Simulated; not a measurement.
# SO4: a trial structure relaxed, part 4 of 4

Where does SO4 go from the start given, ScAg4 type (I4/m, No. 87)?

DFT PBE, scalar-relativistic, plane waves, PAW.

### Step 5. Variant: xc rpbe

File input.yaml:

```yaml
crystal:
  lattice:
    - [-3.3505574895, 3.3505574895, 1.3199084234]
    - [3.3505574895, -3.3505574895, 1.3199084234]
    - [3.3505574895, 3.3505574895, -1.3199084234]
  atoms:
    - { symbol: S, position: [0.0, 0.0, 0.0] }
    - { symbol: O, position: [0.4555671862, 0.2763486211, 0.7319158073], spin: 1.02 }
    - { symbol: O, position: [0.2763486211, 0.5444328138, 0.8207814349], spin: 1.02 }
    - { symbol: O, position: [0.5444328138, 0.7236513789, 0.2680841927], spin: 1.02 }
    - { symbol: O, position: [0.7236513789, 0.4555671862, 0.1792185651], spin: 1.02 }
basis:
  ecutwfc: 420
kpoints:
  mp_grid: { grid: [16, 16, 16] }
hamiltonian:
  xc: rpbe
scf:
  occupations: { method: gaussian, width: 0.1 }
output:
  forces: true
  eigenvalues: true
  stress: true
magnetization:
  spin_polarized: true
```

Started as:

```bash
$ dft run input.yaml --threads 1 --pin off --max-ram 2560MiB --backend cpu --events-out ev --progress --plain --runs-dir out
```

Log:

```text
Warning: RAYON_NUM_THREADS=1 ignored (pool sized by the plan → 1); use --threads N
Engine: dft, x86_64-unknown-linux-gnu
Pseudopotentials: kind: paw
Pseudopotential: S, paw, valence charge 6, recommended cutoff 420 eV (normal), S.paw
Pseudopotential: O, paw, valence charge 6, recommended cutoff 420 eV (normal), O.paw
Functional definition: RPBE
  parameter kappa = 0.804
  parameter beta = 0.06672455060314922
  exchange = rpbe_x(kappa = kappa, mu = beta*pi^2/3)
  correlation = pbe_c(beta = beta)
Crystal: 5 atoms, lattice volume = 59.270 Å³
Basis set: ecut = 420 eV, 1165 PW (Γ), exchange–correlation on 72×72×72 points (8 copies of the dense FFT grid, shifted against one another)
Bands: 23, of which v1, the nominal top of the filled ones, is band 15 counted from 1 (14 counted from 0)
Symmetry: 8 space group operations
Space group: I4/m (ITA 87), of the structure as read, at distance tolerance 3.9e-5 Å
Magnetic group: BNS 87.75 (UNI 735), of the structure as read, at distance tolerance 3.9e-5 Å
k-points: 554 of 4096
Non-local potential: S, projectors of the file, l = 0: 2, l = 1: 2, l = 2: 2
Non-local potential: O, projectors of the file, l = 0: 2, l = 1: 2, l = 2: 1
PAW form: soft (Blöchl's): semilocal exchange-correlation on the pseudo side does not see the compensation charge
PAW frozen core: S, regenerated for the run's functional, and the local potential with it (the file was generated under x = pbe(κ = 0.804, μ = 0.2195149727645171), c = pbe(β = 0.06672455060314922))
PAW frozen core: O, regenerated for the run's functional, and the local potential with it (the file was generated under x = pbe(κ = 0.804, μ = 0.2195149727645171), c = pbe(β = 0.06672455060314922))
PAW one-centre angular grid: S, 110 points (default); XC on 64 Gauss nodes
PAW one-centre angular grid: O, 110 points (default); XC on 64 Gauss nodes
Initial density: superposition of atomic densities (chi_scale 0.1, normalization cell, long waves kept (reshape's long-wave potential 0.11 eV rms))
Starting moments: Σ|m| = 4.08 μB on 4 of 5 sites
Initial wavefunctions: pseudopotential atomic-orbital guess
Functional: x = rpbe, c = pbe(β = 0.06672455060314922)
SCF iter   1: F=—  HF=-3167.210122 eV  |F-HF|=—  |Δ(HF+E_count)|=         —  Δρ=4.20e-2 (↑4.20e-2 ↓3.76e-2)  dr2=4.08e0  dr2_m=1.84e-1  M=3.589 μB ∫|m|=3.674 μB  β_m=0.30  ethr=3.10e-3  ⟨swp⟩=8.2  Hψ=138630  notcnv=0
preconditioner: auto → none  [metal: Δε(μ)=0.001 eV  Ē_g=14.454 eV  σ=0.100 eV  W_gap=0.00  n_scr=8 (ndim 8)  ℏωp=26.4 eV  f_vac=0.056  D(μ)=3.73/eV (n_scr^D=44)  sad-step TF]
SCF iter   2: F=—  HF=-3166.647110 eV  |F-HF|=—  |Δ(HF+E_count)|=   5.63e-1  Δρ=2.64e-2 (↑2.64e-2 ↓2.25e-2)  dr2=1.07e0  dr2_m=1.38e-1  M=3.816 μB ∫|m|=3.907 μB  β_m=1.00  ethr=3.10e-3  ⟨swp⟩=2.2  Hψ=41531  notcnv=0  defer=2601
spin-set hold released at iteration 2 (site moments show no strong build): the magnetisation degrees of freedom join the quasi-Newton model from the next iteration; the mixer history was kept
SCF iter   3: F=—  HF=-3166.531604 eV  |F-HF|=—  |Δ(HF+E_count)|=   1.16e-1  Δρ=1.22e-2 (↑8.11e-3 ↓1.22e-2)  dr2=4.28e-2  dr2_m=2.80e-2  M=3.963 μB ∫|m|=4.096 μB  β_m=0.30  ethr=3.10e-3  ⟨swp⟩=2.9  Hψ=40312  notcnv=0  defer=2603
SCF iter   4: F=—  HF=-3166.556494 eV  |F-HF|=—  |Δ(HF+E_count)|=   2.49e-2  Δρ=4.77e-3 (↑4.77e-3 ↓3.78e-3)  dr2=9.76e-3  dr2_m=4.16e-3  M=3.982 μB ∫|m|=4.140 μB  β_m=0.65  ethr=1.43e-4  ⟨swp⟩=2.3  Hψ=53938  notcnv=0  defer=2670
SCF iter   5: F=—  HF=-3166.634002 eV  |F-HF|=—  |Δ(HF+E_count)|=   7.75e-2  Δρ=2.92e-3 (↑2.92e-3 ↓2.65e-3)  dr2=4.21e-3  dr2_m=2.97e-3  M=3.997 μB ∫|m|=4.181 μB  β_m=0.58  ethr=3.25e-5  ⟨swp⟩=2.0  Hψ=45534  notcnv=0  defer=2670
SCF iter   6: F=—  HF=-3166.634518 eV  |F-HF|=—  |Δ(HF+E_count)|=   5.16e-4  Δρ=7.93e-4 (↑7.93e-4 ↓7.55e-4)  dr2=1.44e-4  dr2_m=2.73e-4  M=3.996 μB ∫|m|=4.171 μB  β_m=0.79  ethr=1.40e-5  ⟨swp⟩=2.1  Hψ=38466  notcnv=0  defer=2670
SCF iter   7: F=—  HF=-3166.634714 eV  |F-HF|=—  |Δ(HF+E_count)|=   1.96e-4  Δρ=2.22e-4 (↑2.09e-4 ↓2.22e-4)  dr2=1.96e-5  dr2_m=2.27e-5  M=3.994 μB ∫|m|=4.169 μB  β_m=0.88  ethr=4.79e-7  ⟨swp⟩=2.0  Hψ=39568  notcnv=0  defer=2670
SCF iter   8: F=—  HF=-3166.634732 eV  |F-HF|=—  |Δ(HF+E_count)|=   1.76e-5  Δρ=7.76e-5 (↑6.28e-5 ↓7.76e-5)  dr2=5.68e-6  dr2_m=2.01e-6  M=3.994 μB ∫|m|=4.168 μB  β_m=0.87  ethr=6.53e-8  ⟨swp⟩=2.0  Hψ=39308  notcnv=0  defer=2670
SCF iter   9: F=—  HF=-3166.634732 eV  |F-HF|=—  |Δ(HF+E_count)|=   1.28e-7  Δρ=2.35e-5 (↑1.19e-5 ↓2.35e-5)  dr2=2.99e-7  dr2_m=1.05e-7  M=3.994 μB ∫|m|=4.167 μB  β_m=0.86  ethr=1.89e-8  ⟨swp⟩=2.0  Hψ=34755  notcnv=0  defer=2670
SCF iter  10: F=—  HF=-3166.634732 eV  |F-HF|=—  |Δ(HF+E_count)|=   3.53e-8  Δρ=8.69e-6 (↑3.20e-6 ↓8.69e-6)  dr2=1.65e-8  dr2_m=1.69e-8  M=3.994 μB ∫|m|=4.167 μB  β_m=0.93  ethr=3.33e-10  ⟨swp⟩=10.8  Hψ=123606  notcnv=0
SCF iter  11: F=-3166.634732 eV  HF=-3166.634732 eV  |F-HF|=4.26e-9  |Δ(HF+E_count)|=   1.86e-8  Δρ=1.98e-6 (↑1.98e-6 ↓1.56e-6)  dr2=5.57e-9  dr2_m=7.16e-10  M=3.994 μB ∫|m|=4.167 μB  ethr=5.51e-11  ⟨swp⟩=3.3  Hψ=64546  notcnv=0
SCF 1 converged in 11 iterations: F = -3166.634732 eV  dr2 = 5.57e-9
SCF converged after 11 iterations
Magnetization: 3.9936 μB (16.9968 up, 13.0032 down)
Absolute magnetization: 4.1663 μB (∫|ρ↑−ρ↓|, with the PAW one-centre terms)
Spin contamination: 0.0288 ħ² per cell (⟨S²⟩ above its minimum at these occupations)
Per-site moments (μB) at R_I (Å): [(0.0019217242965503581, 0.8328982203129556), (0.9282878377229534, 0.8328982203129556), (0.9282878377229526, 0.8328982203129558), (0.9282878377229529, 0.8328982203129558), (0.9282878377229526, 0.8328982203129558)]
Free energy (F): -3166.634732 eV
Harris-Foulkes:  -3166.634732 eV  (|F-HF|=4.26e-9)
Internal energy: -3166.620920 eV  (E = F + TS)
E sigma→0 (E₀):  -3166.627826 eV
Entropy (-TS):   -0.013812 eV (-2.762 meV/atom)
Fermi energy:    3.657205 eV
--- Per-component energies (eV) ---
  E_band       = -126.373191
  E_kinetic    = 784.247735
  E_local      = -1711.531244  (includes V_loc(G=0)·N_el)
  E_nonlocal   = 222.280352
  E_hartree    = 586.193250
  E_xc         = -386.092670
  E_vxc        = -454.181724  (∫ρ·V_xc dr)
  E_paw        = -1235.971332  (= ΣΔE_a)
  E_vpaw       = -139.584202  (= ΣTr[D̂ρ^β])
  E_aug_tail   = 0.008847  (compensation charges beyond the density's cutoff)
  E_ewald      = -1425.635685
  E_core_change = -0.120173  (= ΣΔE_core)
  E_smearing   = -0.013812  (= −TS)
  E_closure    = 0.000000  (closes the sum)
  Σ components = -3166.634732   (vs F -3166.634732, Δ=0.00e0)
--- Forces (eV/Å), atoms counted from 1 ---
  atom   1  S      0.00000000     0.00000000     0.00000000
  atom   2  O     -0.10174012    -0.00914648     0.00000000
  atom   3  O      0.00914648    -0.10174012     0.00000000
  atom   4  O      0.10174012     0.00914648     0.00000000
  atom   5  O     -0.00914648     0.10174012     0.00000000
  max |Σ_I F_I| component: 1.39e-17 eV/Å
--- Stress (GPa, compression-positive) ---
        3.377211       0.000001       0.000000
       -0.000001       3.377211       0.000000
        0.000000       0.000000       3.864911
  P = ⅓ Tr σ = 3.5398 GPa (35.398 kbar)
--- Band table (eV; the first three rows and the last of 1108) ---
  k-point 0 ↑: bands = ["-18.5468", "-15.3345", "-15.3345", "-13.6272", "-8.2784", "-2.2070", "-2.2070", "-2.1385", "-0.6827", "1.4934", "1.5657", "1.5657", "2.1094", "2.1094", "2.3090", "2.4671", "2.7098", "6.5277", "6.5277", "8.2647", "12.6625", "14.5243", "17.0418"]
  k-point 1 ↑: bands = ["-18.5427", "-15.3453", "-15.3312", "-13.6313", "-8.2679", "-2.2388", "-2.2160", "-2.0728", "-0.6857", "1.4820", "1.5630", "1.5712", "2.0791", "2.1063", "2.3140", "2.4701", "2.7134", "6.5158", "6.5350", "8.2615", "12.6643", "14.5534", "17.0387"]
  k-point 2 ↑: bands = ["-18.5308", "-15.3762", "-15.3220", "-13.6431", "-8.2382", "-2.2608", "-2.2354", "-1.9578", "-0.6941", "1.4414", "1.5553", "1.5873", "2.0172", "2.0966", "2.3148", "2.4786", "2.7208", "6.4827", "6.5557", "8.2524", "12.6695", "14.6375", "17.0293"]
  k-point 553 ↓: bands = ["-17.3705", "-13.9963", "-13.9963", "-12.1697", "-6.8301", "-0.6804", "-0.6804", "-0.1691", "0.8095", "2.8037", "2.8037", "2.8876", "2.8876", "3.0986", "3.7924", "3.8719", "4.9470", "7.4270", "7.4270", "8.5585", "12.8048", "15.6801", "17.3647"]
```

Wall time 44 s (1 thread of Intel Xeon 6975P-C (Granite Rapids), shared host); peak memory 1.2 GiB.

```csv
run,ending,energy change,pressure (GPa),gap (eV),abs. moment (μB),force (eV/Å),cycles,time
step 4,converged,-,0.0,0.00,4.14,0.00,-,2.8 min
variant,converged,not comparable,3.5,0.00,4.17,0.10,11,44 s
```

After a change of functional the difference of the totals has no physical meaning; the pressure goes from 0.0 to 3.5 GPa and the largest force goes from 0.00 to 0.10 eV/Å. At this fixed cell a higher pressure means that this functional prefers a larger volume than the reference.

### Step 6. Results

This closing draws on all 4 parts. Changes of volume or cell count from the first structure of part 1.

Formation energies count from the elements, computed with the same settings in runs not shown here.

```
                          quantity                                                                      value
               cell (conventional)  a = 6.701 Å, b = 6.701 Å, c = 2.640 Å, α = 90.00°, β = 90.00°, γ = 90.00°
                       space group                                                              I4/m (No. 87)
                            volume                                                              11.85 Å³/atom
                   gap on the mesh                                                               none (metal)
formation energy from the elements                                                             +1.190 eV/atom
                    largest moment                                                                    0.92 μB
```

The space group stayed I4/m, and from the first guess the volume went from 15.84 to 11.85 Å³/atom. The formation energy of +1.19 eV/atom is positive, so the elements lie lower than this structure; another structure of the compound can lie lower.
